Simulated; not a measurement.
# FH4OSi2: vertical spin-state energies, by script

Which spin state of FH4OSi2 lies lowest at this geometry? Aim: vertical spin-state energies, for FH4OSi2, run from a script. SMILES: O[SiH](F)[SiH2].

Computed with an electronic-structure code, driven from Python. Level of theory: PBE0/pcseg-2.

## (1) The system

Bond lengths: O1–Si2 1.640 Å, Si2–F3 1.602 Å, Si2–Si4 2.236 Å, O1–H5 1.026 Å, Si2–H6 1.477 Å, Si4–H7 1.500 Å, Si4–H8 1.525 Å. Angles: O1–Si2–F3 106.8°, O1–Si2–Si4 113.5°, O1–Si2–H6 106.9°, F3–Si2–Si4 109.8°, F3–Si2–H6 109.3°, Si4–Si2–H6 110.4°, Si2–O1–H5 113.3°, Si2–Si4–H7 114.3°, Si2–Si4–H8 111.5°, H7–Si4–H8 106.7°.

The script reads fh4osi2.xyz:

```xyz
8

O     0.62160    0.33670   -1.56130
Si    0.73300    0.25010    0.07230
F     0.79850    1.75690    0.61170
Si   -0.98180   -0.82180    1.02570
H     0.34260    1.26380   -1.90110
H     2.00480   -0.43500    0.38010
H    -1.11530   -2.25870    0.61700
H    -2.31130   -0.14910    0.69990
```

## (2) The script

File fh4osi2_spin.py:

```python
import dft as az

molecule = az.Crystal.molecule_from_extxyz("fh4osi2.xyz")

setup = (
    molecule.calculation()
    .basis(gaussian="pcseg-2")
    .functional("pbe0")
)
found = {}
for unpaired in [1, 3]:
    report = setup.spin("collinear", total=unpaired).run().report
    s = unpaired / 2
    found[unpaired] = report["free_energy_ev"]
    print(f"2S+1 = {unpaired + 1}: E = {found[unpaired]:.5f} eV, <S^2> = {abs(report['mean_field']['state']['spin_squared']):.3f} (pure state {s * (s + 1):.2f})")
lowest = min(found, key=found.get)
for unpaired, e in found.items():
    print(f"multiplicity {unpaired + 1}: {96.485332 * (e - found[lowest]):.1f} kJ/mol above the lowest")
```

## (3) Running it

Run with:

```console
> python fh4osi2_spin.py
```

What it wrote:

```text
2S+1 = 2: E = -20577.14980 eV, <S^2> = 0.754 (pure state 0.75)
2S+1 = 4: E = -20571.46338 eV, <S^2> = 3.755 (pure state 3.75)
multiplicity 2: 0.0 kJ/mol above the lowest
multiplicity 4: 548.7 kJ/mol above the lowest
```

Wall time 26 s (1 thread of Arm Neoverse V1, shared host); peak memory 0.52 GiB.

## (4) What each run gave

One row for each of the 2 runs:

```
run  2S+1  energy from run 1 (eV)  <S²>  SCF cycles  CPU time (s)
  1     2                  0.0000  0.75          18            10
  2     4                  5.6864  3.76          29            16
```

## (5) Summary of results

| quantity | value |
| --- | --- |
| runs compared | 2 |
| lowest | run 1 (2S+1 = 2) |
| next above it by | 5.686 eV |

**Reading.** In order: multiplicity 2 (+0.00 eV) and multiplicity 4 (+5.69 eV), all at the one geometry. Reading the output:
- The geometry is a force-field or estimated start, not a minimum of this method, and the basis set is short of its limit. All parts are taken at fixed geometry, without zero-point energy.
- The species is open-shell (spin multiplicity 2).
